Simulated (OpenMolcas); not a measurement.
# Tm³⁺ with 2 ligands (fluoride): CASSCF levels and susceptibility

Aim: the ligand-field states of Tm³⁺ in this surrounding, its lowest levels with spin-orbit coupling and its magnetic susceptibility.

Program: OpenMolcas 26.06. Level of theory: state-averaged CASSCF, spin-orbit coupling by RASSI with atomic mean-field integrals. These are calculated values, not measurements, unless marked.

1 further run of the same task is left out (set aside as unsound or not needed).

**1. Starting point**

* Species: Tm³⁺ (thulium, Z = 69, 66 electrons)
* Basis: ANO-RCC-VDZP [7s6p4d2f1g], 96 functions with the ligands
* Scalar Hamiltonian: DKH2, point nucleus
* Inactive shells: 1s 2s 2p 3s 3p 3d 4s 4p 4d 5s 5p of the metal, and all ligand shells
* Active space: 12 electrons in 7 orbitals (4f)
* Some configurations of this space: 4f12
* Orbitals: optimised for the highest spin of each parity, averaged over all roots

Outer shells as boxes (Hund's rule):

4f12
```
4f [↑↓][↑↓][↑↓][↑↓][↑↓][↑ ][↑ ]
```

Tm³⁺ is taken with 2 ligands (fluoride) in linear coordination (D∞h) at 2 Å. Ligand basis ANO-RCC-VDZP. The distances are assumed, not relaxed.

```xyz
3

Tm    0.0000    0.0000    0.0000
F     0.0000    0.0000    2.0000
F     0.0000    0.0000   -2.0000
```

Each step is its own input file, run in one work folder so that later steps find the files of earlier ones. Labels, J, g values, rates, χT and fits are worked out afterwards by a script from the matrices that RASSI stores.

**2. Basis and integrals**

a.inp reads:

```
&GATEWAY
Coord
3

Tm 0.0 0.0 0.0
F 0.000000 0.000000 2.000000
F 0.000000 0.000000 -2.000000
Basis=Tm.ANO-RCC-VDZP,F.ANO-RCC-VDZP
Group=XYZ
NoMove
AngMom=0.0 0.0 0.0
AMFI
RICD
&SEWARD
```

Launch:

```sh
$ OMP_NUM_THREADS=1 MOLCAS_MEM=2457 MOLCAS_PROJECT=a pymolcas a.inp > a.log
```

What it wrote:

```text
Basis set label: TM.ANO-RCC...7S6P4D2F1G.

      Electronic valence basis set:
      ------------------
      Associated Effective Charge  69.000000 au
      Associated Actual Charge     69.000000 au
      Nuclear Model: Point charge

      Shell  nPrim  nBasis  Cartesian Spherical Contaminant
         s      25       7        X
         p      22       6        X
         d      15       4                 X
         f      11       2                 X
         g       4       1                 X
                  Relativistic Douglas-Kroll-Hess integrals:
                    - DKH order of Hamiltonian: 2
                    - DKH order of Properties : 0
                  Atomic mean-field integrals
```

**3. CASSCF: triplets of even parity, 21 roots**

a.inp reads:

```
&RASSCF
FileOrb=start.orb
Symmetry=1
Spin=3
nActEl=12 0 0
Inactive=20 17
Ras2=0 7
CIRoot=21 21 1
SDav=21
CIMx=300
Iter=150 100
PrWF=0.3
OrbListing=Nothing
MaxOrb=0
LevShft=1.0
>>> COPY $Project.JobIph JOB001
```

start.orb holds start orbitals that the driver prepared beforehand, or those of the step before.

What it wrote:

```text
Wave function specifications:
      -----------------------------

      Number of closed shell electrons          74
      Number of electrons in active shells      12
      Max number of holes in RAS1 space          0
      Max nr of electrons in RAS3 space          0
      Number of inactive orbitals               37
      Number of active orbitals                  7
      Number of secondary orbitals              52
      Spin quantum number                      1.0
      State symmetry                             1
Orbital specifications:
      -----------------------

      Symmetry species                           1   2
                                                ag  au
      Frozen orbitals                            0   0
      Inactive orbitals                         20  17
      Active orbitals                            0   7
      RAS1 orbitals                              0   0
      RAS2 orbitals                              0   7
      RAS3 orbitals                              0   0
      Secondary orbitals                        30  22
      Deleted orbitals                           0   0
      Number of basis functions                 50  46
      Number of CSFs                            21
      Number of root(s) required                21
      Iter CI   SX   CI       RASSCF       Energy    max ROT     max BLB   max BLB  Level Ln srch  Step   QN
          iter iter root      energy       change     param      element    value   shift minimum  type update
 Nr of preliminary CI iterations:   1
      Total energies have been shifted. Add               -13000.00 au
        1   1    9    0  -753.26377668    0.00E+00  -5.49E-02   21  28 2  4.24E-01*  1.89   0.00    SX    NO
        2   1   10    0  -753.64537233   -3.82E-01* -4.99E-02   20  23 1  2.22E-01*  1.27   0.00    SX    NO
        3   1    9    0  -753.72812221   -8.27E-02*  3.16E-02   20  23 1  1.44E-01*  1.36   0.00    SX    NO
        4   1    9    0  -753.75298798   -2.49E-02* -2.13E-02   20  23 1  8.96E-02*  1.20   0.00    SX    NO
        5   1    9    0  -753.76440879   -1.14E-02*  2.28E-02   20  23 1  6.37E-02*  1.27   1.00    QN   YES
        6   1    9    0  -753.77172721   -7.32E-03* -1.97E-02   20  23 1  2.85E-02*  1.23   1.93    LS   YES
        7   1    8    0  -753.77397142   -2.24E-03* -4.15E-03   20  41 1  1.48E-02*  1.20   1.07    QN   YES
        8   1    8    0  -753.77443769   -4.66E-04* -3.66E-03   20  41 1  9.15E-03*  1.20   1.90    LS   YES
        9   1    7    0  -753.77457209   -1.34E-04*  2.13E-03   20  35 1 -6.48E-03*  1.20   1.02    QN   YES
       10   1    7    0  -753.77465227   -8.02E-05*  1.40E-03   20  35 1 -4.52E-03*  1.20   1.66    LS   YES
       11   1    7    0  -753.77466724   -1.50E-05* -1.18E-03   20  35 1 -3.23E-03*  1.20   1.00    QN   YES
       12   1    7    0  -753.77468266   -1.54E-05* -1.40E-03   20  35 1 -2.12E-03*  1.20   2.19    LS   YES
       13   1    7    0  -753.77468909   -6.43E-06* -3.58E-04   13  38 2  1.01E-03*  1.20   1.00    QN   YES
       14   1    7    0  -753.77469078   -1.69E-06* -2.91E-04   17  34 2 -5.48E-04*  1.20   1.81    LS   YES
       15   1    6    0  -753.77469120   -4.24E-07* -1.24E-04   13  38 2 -4.90E-04*  1.20   1.00    QN   YES
       16   1    6    0  -753.77469149   -2.81E-07* -1.06E-04   17  34 2 -2.44E-04*  1.20   1.86    LS   YES
       17   1    6    0  -753.77469156   -7.58E-08* -5.68E-05   17  34 2 -1.41E-04*  1.20   1.00    QN   YES
       18   1    6    0  -753.77469161   -4.97E-08* -5.53E-05   17  34 2 -7.22E-05   1.20   1.97    LS   YES
       19   1    5    0  -753.77469163   -1.54E-08*  1.36E-05   12  38 1 -5.50E-05   1.20   0.97    QN   YES
       20   1    5    0  -753.77469163   -6.77E-09  -1.54E-05   20  41 1  3.34E-05   1.20   1.78    QN   YES
      Convergence after 20 iterations
       21   1    5    0  -753.77469164   -2.35E-09  -1.54E-05   20  41 1  1.03E-05   1.20   1.78    QN   YES
      Natural orbitals and occupation numbers for root  1
      sym 2:   1.986738   2.000000   1.344545   1.986738   1.668717   1.344545   1.668717
      Natural orbitals and occupation numbers for root  2
      sym 2:   2.000000   1.344545   1.668717   1.344545   1.668717   1.986738   1.986738
      Natural orbitals and occupation numbers for root  3
      sym 2:   1.890042   2.000000   1.890042   1.219916   1.890042   1.219916   1.890042
::    RASSCF root number  1 Total energy: -13753.81582436
::    RASSCF root number  2 Total energy: -13753.81582436
::    RASSCF root number  3 Total energy: -13753.81581750
::    RASSCF root number  4 Total energy: -13753.81581750
::    RASSCF root number  5 Total energy: -13753.81524754
::    RASSCF root number  6 Total energy: -13753.81305406
::    RASSCF root number  7 Total energy: -13753.81305406
::    RASSCF root number  8 Total energy: -13753.80726137
::    RASSCF root number  9 Total energy: -13753.80726137
::    RASSCF root number 10 Total energy: -13753.80142412
::    RASSCF root number 11 Total energy: -13753.80142412
::    RASSCF root number 12 Total energy: -13753.77807866
::    RASSCF root number 13 Total energy: -13753.77807866
::    RASSCF root number 14 Total energy: -13753.77427355
::    RASSCF root number 15 Total energy: -13753.77427355
::    RASSCF root number 16 Total energy: -13753.77249652
::    RASSCF root number 17 Total energy: -13753.77249652
::    RASSCF root number 18 Total energy: -13753.77059044
::    RASSCF root number 19 Total energy: -13753.64709416
::    RASSCF root number 20 Total energy: -13753.64709416
::    RASSCF root number 21 Total energy: -13753.63203777
```

**4. CASSCF: singlets of even parity, 28 roots**

a.inp reads:

```
&RASSCF
FileOrb=start.orb
Symmetry=1
Spin=1
nActEl=12 0 0
Inactive=20 17
Ras2=0 7
CIRoot=28 28 1
SDav=28
CIMx=300
Iter=150 100
PrWF=0.3
OrbListing=Nothing
MaxOrb=0
CIOnly
LevShft=1.0
>>> COPY $Project.JobIph JOB002
```

What it wrote:

```text
Wave function specifications:
      -----------------------------

      Number of closed shell electrons          74
      Number of electrons in active shells      12
      Max number of holes in RAS1 space          0
      Max nr of electrons in RAS3 space          0
      Number of inactive orbitals               37
      Number of active orbitals                  7
      Number of secondary orbitals              52
      Spin quantum number                      0.0
      State symmetry                             1
Orbital specifications:
      -----------------------

      Symmetry species                           1   2
                                                ag  au
      Frozen orbitals                            0   0
      Inactive orbitals                         20  17
      Active orbitals                            0   7
      RAS1 orbitals                              0   0
      RAS2 orbitals                              0   7
      RAS3 orbitals                              0   0
      Secondary orbitals                        30  22
      Deleted orbitals                           0   0
      Number of basis functions                 50  46
      Number of CSFs                            28
      Number of root(s) required                28
      Iter CI   SX   CI       RASSCF       Energy    max ROT     max BLB   max BLB  Level Ln srch  Step   QN
          iter iter root      energy       change     param      element    value   shift minimum  type update
 Nr of preliminary CI iterations:   1
        1   1    0    0-13753.69009040    0.00E+00   0.00E+00   20  27 2 -6.38E-03*  0.00   0.00    SX    NO
      Natural orbitals and occupation numbers for root  1
      sym 2:   1.179707   1.910146   2.000000   1.179707   1.910146   1.910146   1.910146
      Natural orbitals and occupation numbers for root  2
      sym 2:   1.179707   1.910146   1.910146   1.179707   2.000000   1.910146   1.910146
      Natural orbitals and occupation numbers for root  3
      sym 2:   1.924871   1.404949   1.985538   1.369283   1.985538   1.404949   1.924871
::    RASSCF root number  1 Total energy: -13753.77276208
::    RASSCF root number  2 Total energy: -13753.77276208
::    RASSCF root number  3 Total energy: -13753.77088503
::    RASSCF root number  4 Total energy: -13753.77031422
::    RASSCF root number  5 Total energy: -13753.77031422
::    RASSCF root number  6 Total energy: -13753.77009116
::    RASSCF root number  7 Total energy: -13753.77009116
::    RASSCF root number  8 Total energy: -13753.76703651
::    RASSCF root number  9 Total energy: -13753.76703651
::    RASSCF root number 10 Total energy: -13753.69005406
::    RASSCF root number 11 Total energy: -13753.69005406
::    RASSCF root number 12 Total energy: -13753.67939642
::    RASSCF root number 13 Total energy: -13753.67909761
::    RASSCF root number 14 Total energy: -13753.67909761
::    RASSCF root number 15 Total energy: -13753.66875138
::    RASSCF root number 16 Total energy: -13753.66789568
::    RASSCF root number 17 Total energy: -13753.66789568
::    RASSCF root number 18 Total energy: -13753.66445654
::    RASSCF root number 19 Total energy: -13753.66445654
::    RASSCF root number 20 Total energy: -13753.65946512
::    RASSCF root number 21 Total energy: -13753.65946512
::    RASSCF root number 22 Total energy: -13753.65357606
::    RASSCF root number 23 Total energy: -13753.65357606
::    RASSCF root number 24 Total energy: -13753.64761859
::    RASSCF root number 25 Total energy: -13753.64761859
::    RASSCF root number 26 Total energy: -13753.64150788
::    RASSCF root number 27 Total energy: -13753.64150788
::    RASSCF root number 28 Total energy: -13753.43574726
```

CIOnly: the orbitals of an earlier block are kept, and only the CI is solved.

[end of part 1 of 2]

The OpenMolcas run behind this (3 atoms in its input) took 13 s of wall time on one thread of Arm Neoverse V2. The host was shared, so the time is rough.
